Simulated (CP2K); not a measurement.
# C2H6F2Si2 (SMILES C=C[Si](F)(F)[SiH3]) at PM3, part 2 of 2

CP2K 2026.2.

## 3. The triplet, same level

molecule.xyz

```xyz
12

C     -1.053100     1.994800     0.345700
C     -0.092800     1.336400    -0.197000
Si    -0.195700    -0.378200    -0.865300
F     -1.636800    -0.771200    -0.997800
F      0.501900    -0.362000    -2.331000
Si     0.956700    -1.833500     0.538100
H     -2.079300     1.634600     0.430300
H     -0.911100     3.075500     0.674100
H      0.895800     1.810800    -0.242300
H      0.940100    -3.242800     0.036600
H      2.375200    -1.450900     0.721400
H      0.376300    -1.868700     1.921100
```

job.inp

```
&GLOBAL
    PROJECT job
    RUN_TYPE ENERGY_FORCE
    PRINT_LEVEL MEDIUM
&END

&FORCE_EVAL
    METHOD QS
    &DFT
        MULTIPLICITY 3
        SPIN_POLARIZED T
        # Quickstep
        &QS
            METHOD PM3
            EPS_DEFAULT 1.0E-10
            &SE
                &COULOMB
                    CUTOFF [angstrom] 50
                    RC_RANGE [angstrom] 0
                &END
                &EXCHANGE
                    CUTOFF [angstrom] 50
                    RC_RANGE [angstrom] 0
                &END
            &END
        &END
        &POISSON
            PERIODIC NONE
            POISSON_SOLVER ANALYTIC
        &END
        # SCF settings
        &SCF
            SCF_GUESS ATOMIC
            EPS_SCF 1.0E-06
            MAX_SCF 150
            ADDED_MOS 2
            &DIAGONALIZATION
                ALGORITHM STANDARD
            &END
            &MIXING
                METHOD DIRECT_P_MIXING
                ALPHA 0.4
            &END
        &END
        # extra output
        &PRINT
            &MOMENTS
                PERIODIC F
                REFERENCE COM
                MAX_MOMENT 1
            &END
            &MO ON
                ENERGIES T
                OCCUPATION_NUMBERS T
                NDIGITS 6
                &EACH
                    QS_SCF 0
                &END
                ADD_LAST NUMERIC
            &END
            &HIRSHFELD OFF
            &END
        &END
    &END
    &SUBSYS
        # box in angstrom
        &CELL
            ABC 12.5 14.3 12.3
            PERIODIC NONE
        &END
        &TOPOLOGY
            COORD_FILE_NAME molecule.xyz
            COORD_FILE_FORMAT XYZ
            &CENTER_COORDINATES
            &END
        &END
    &END
    # extra output
    &PRINT
        &FORCES ON
        &END
    &END
&END
```

On the command line:

```
OMP_NUM_THREADS=1 cp2k.psmp -i job.inp -o job.out
```

What it wrote:

```text
CP2K| version string:                                       CP2K version 2026.2
 CP2K| Input file name                                                   job.inp

 GLOBAL| Basis set file name                                           BASIS_SET
 GLOBAL| Potential file name                                           POTENTIAL
 GLOBAL| Coordinate file name                                       molecule.xyz
 GLOBAL| Method name                                                        CP2K
 GLOBAL| Project name                                                        job
 GLOBAL| Run type                                                   ENERGY_FORCE
 GLOBAL| FFT library                                                       FFTW3
 GLOBAL| Diagonalization library                                       ScaLAPACK
 GLOBAL| Global print level                                               MEDIUM
 GLOBAL| Total number of message passing processes                             1
 GLOBAL| Number of threads for this process                                    1
 GLOBAL| CPU model name                                                  UNKNOWN

 CELL| Volume [angstrom^3]:                                          2198.625000
 CELL| Vector a [angstrom]:      12.500     0.000     0.000   |a| =    12.500000
 CELL| Vector b [angstrom]:       0.000    14.300     0.000   |b| =    14.300000
 CELL| Vector c [angstrom]:       0.000     0.000    12.300   |c| =    12.300000
 CELL| Angle (b,c), alpha [degree]:                                    90.000000
 CELL| Angle (a,c), beta  [degree]:                                    90.000000
 CELL| Angle (a,b), gamma [degree]:                                    90.000000
 CELL| Numerically orthorhombic:                                             YES
 CELL| Periodicity                                                          NONE

 GENERATE|  Preliminary Number of Bonds generated:                             0
 GENERATE|  Achieved consistency in connectivity generation.

                                   2008 - 2015

 SEMIEMPIRICAL|                             Coulomb Integral cutoff/taper values
 SEMIEMPIRICAL| Cutoff [a.u.]                                             94.486
 SEMIEMPIRICAL| Taper  [a.u.]                                             94.486
 SEMIEMPIRICAL| Range  [a.u.]                                              0.000

 SEMIEMPIRICAL|                            Exchange Integral cutoff/taper values
 SEMIEMPIRICAL| Cutoff [a.u.]                                             94.486
 SEMIEMPIRICAL| Taper  [a.u.]                                             94.486
 SEMIEMPIRICAL| Range  [a.u.]                                              0.000

 ATOMIC KIND INFORMATION

  1. Atomic kind: C                                     Number of atoms:       2

     Orbital Basis Set                                             Carbon_STO-6G

       Number of orbital shell sets:                                           2
       Number of orbital shells:                                               2
       Number of primitive Cartesian functions:                               12
       Number of Cartesian basis functions:                                    4
       Number of spherical basis functions:                                    4
       Norm type:                                                              2

     AE Potential information for                                         Carbon
       Gaussian exponent of the core charge distribution:               3.373250
       Electronic configuration (s p d ...):                       2   2   0   0

  2. Atomic kind: Si                                    Number of atoms:       2

     Orbital Basis Set                                            Silicon_STO-6G

       Number of orbital shell sets:                                           2
       Number of orbital shells:                                               2
       Number of primitive Cartesian functions:                               12
       Number of Cartesian basis functions:                                    4
       Number of spherical basis functions:                                    4
       Norm type:                                                              2

     AE Potential information for                                        Silicon
       Gaussian exponent of the core charge distribution:               1.623245
       Electronic configuration (s p d ...):                       2   2   0   0

  3. Atomic kind: F                                     Number of atoms:       2

     Orbital Basis Set                                           Fluorine_STO-6G

       Number of orbital shell sets:                                           2
       Number of orbital shells:                                               2
       Number of primitive Cartesian functions:                               12
       Number of Cartesian basis functions:                                    4
       Number of spherical basis functions:                                    4
       Norm type:                                                              2

     AE Potential information for                                       Fluorine
       Gaussian exponent of the core charge distribution:               3.858025
       Electronic configuration (s p d ...):                       2   5   0   0

  4. Atomic kind: H                                     Number of atoms:       6

     Orbital Basis Set                                           Hydrogen_STO-6G

[... 85 lines left out ...]
  Step     Update method      Time    Convergence         Total energy    Change
[... 33 lines left out ...]
  *** SCF run converged in    31 steps ***

  Core-core repulsion energy [eV]:                           2544.78683636431242
  Core Hamiltonian energy [eV]:                             -2241.14128922152986
  Two-electron integral energy [eV]:                        -3317.64571055732131
  Electronic energy [eV]:                                   -3899.96414450019074

  Total energy [eV]:                                        -1355.17730813587855

  Atomic reference energy [eV]:                              1350.92641215369190
  Heat of formation [kcal/mol]:                               -98.02799789238119

 MO| ALPHA EIGENVALUES AND OCCUPATION NUMBERS
 MO|
 MO|  Index      Eigenvalue [a.u.]        Eigenvalue [eV]             Occupation
 MO|      1              -1.219621             -33.187586               1.000000
 MO|      2              -0.836984             -22.775494               1.000000
 MO|      3              -0.800234             -21.775478               1.000000
[... 17 lines of this table left out ...]
 MO|     21               0.030537               0.830966               0.000000
 MO| Sum:                                                              19.000000
 MO| E(Fermi):           -0.258553 a.u.         -7.035573 eV
 MO| Band gap:            0.285615 a.u.          7.771984 eV

 MO| BETA EIGENVALUES AND OCCUPATION NUMBERS
 MO|
 MO|  Index      Eigenvalue [a.u.]        Eigenvalue [eV]             Occupation
 MO|      1              -1.214493             -33.048048               1.000000
 MO|      2              -0.833265             -22.674280               1.000000
 MO|      3              -0.794678             -21.624287               1.000000
[... 15 lines of this table left out ...]
 MO|     19              -0.022755              -0.619182               0.000000
 MO| Sum:                                                              17.000000
 MO| E(Fermi):           -0.392334 a.u.        -10.675954 eV
 MO| Band gap:            0.253263 a.u.          6.891638 eV

 POPULATION ANALYSIS

 # Atom  Element  Kind  Atomic population (alpha,beta)   Net charge  Spin moment
      1     C        1           2.129903     1.942644    -0.072547     0.187259
      2     C        1           2.143697     2.184871    -0.328568    -0.041174
      3     Si       2           2.043480     1.265168     0.691352     0.778312
[... 8 lines of this table left out ...]
     12     H        4           0.524837     0.581176    -0.106013    -0.056340
 # Total charge and spin        19.000000    17.000000    -0.000000

 SE_DIPOLE| Dipole type                                             non-periodic
 SE_DIPOLE| Moment [a.u.]           0.10399151      -0.39056527      -0.43562722
 SE_DIPOLE| Moment [Debye]          0.26432002      -0.99271780      -1.10725383
 SE_DIPOLE| Derivative [a.u.]       0.00000000       0.00000000       0.00000000

 ENERGY| Total FORCE_EVAL ( QS ) energy [hartree]            -49.801851874923138

 FORCES| Atomic forces [hartree/bohr]
 FORCES|   Atom     x               y               z               |f|
 FORCES|      1 -4.87077180E-02  5.80130295E-02  2.60471957E-02   8.01024955E-02
 FORCES|      2  5.99397718E-02 -3.92177272E-02 -1.80790798E-02   7.38759737E-02
 FORCES|      3  4.77884412E-02  5.55428170E-02 -3.69426387E-02   8.20578953E-02
[... 9 lines of this table left out ...]
 FORCES| Sum     7.35522754E-16 -1.94289029E-16 -6.24500451E-16
 FORCES| Total atomic force                                       9.84247307E-16

 MEMORY| Estimated peak process memory [MiB]                                 138

 -------------------------------------------------------------------------------
 ----                             MULTIGRID INFO                            ----
 -------------------------------------------------------------------------------
 total grid count     :          1806              cutoff [a.u.]            1.00

 -------------------------------------------------------------------------------
 -                                                                             -
 -                                T I M I N G                                  -
 -                                                                             -
 -------------------------------------------------------------------------------
 SUBROUTINE                       CALLS  ASD         SELF TIME        TOTAL TIME
                                MAXIMUM       AVERAGE  MAXIMUM  AVERAGE  MAXIMUM
 CP2K                                 1  1.0    0.003    0.003    0.100    0.100
 qs_forces                            1  2.0    0.000    0.000    0.092    0.092
 qs_energies                          1  3.0    0.000    0.000    0.089    0.089
 scf_env_do_scf                       1  4.0    0.000    0.000    0.087    0.087
 scf_env_do_scf_inner_loop           31  5.0    0.002    0.002    0.087    0.087
 qs_scf_new_mos                      31  6.0    0.000    0.000    0.063    0.063
 calculate_dm_sparse                 62  7.0    0.000    0.000    0.037    0.037
 cp_dbcsr_plus_fm_fm_t               62  8.0    0.000    0.000    0.037    0.037
 dbcsr_multiply_generic              62  9.0    0.002    0.002    0.028    0.028
 rebuild_ks_matrix                   32  6.9    0.000    0.000    0.020    0.020
 build_se_fock_matrix                32  7.9    0.000    0.000    0.020    0.020
 qs_ks_update_qs_env                 31  6.0    0.000    0.000    0.019    0.019
 build_fock_matrix_coulomb           32  8.9    0.005    0.005    0.015    0.015
 make_m2s                           124 10.0    0.001    0.001    0.014    0.014
 dbcsr_finalize                    1105 11.1    0.003    0.003    0.009    0.009
 -------------------------------------------------------------------------------

 -------------------------------------------------------------------------------
```

Wall time 0.34 s (1 thread of Arm Neoverse V1, shared host).

## 4. Summary of results

What follows sums up all 2 parts.

Level: PM3.

```
                                          quantity            value
                             singlet: total energy     -49.88985 Eh
                            singlet: dipole moment           1.18 D
singlet: heat of formation at this unrelaxed shape  -153.2 kcal/mol
                 singlet: largest force on an atom       3.954 eV/Å
                             triplet: total energy     -49.80185 Eh
                            triplet: dipole moment           1.51 D
       triplet: HOMO energy (highest over α and β)         -7.04 eV
        triplet: LUMO energy (lowest over α and β)         -3.78 eV
triplet: heat of formation at this unrelaxed shape   -98.0 kcal/mol
                 triplet: largest force on an atom       4.220 eV/Å
  vertical energy of the triplet above the singlet         2.394 eV
```

**Reading.** At this shape the triplet lies 2.39 eV (231 kJ/mol) above the singlet. The largest force (singlet) is 3.95 eV/Å: the shape isn't a stationary point for this species at this level.
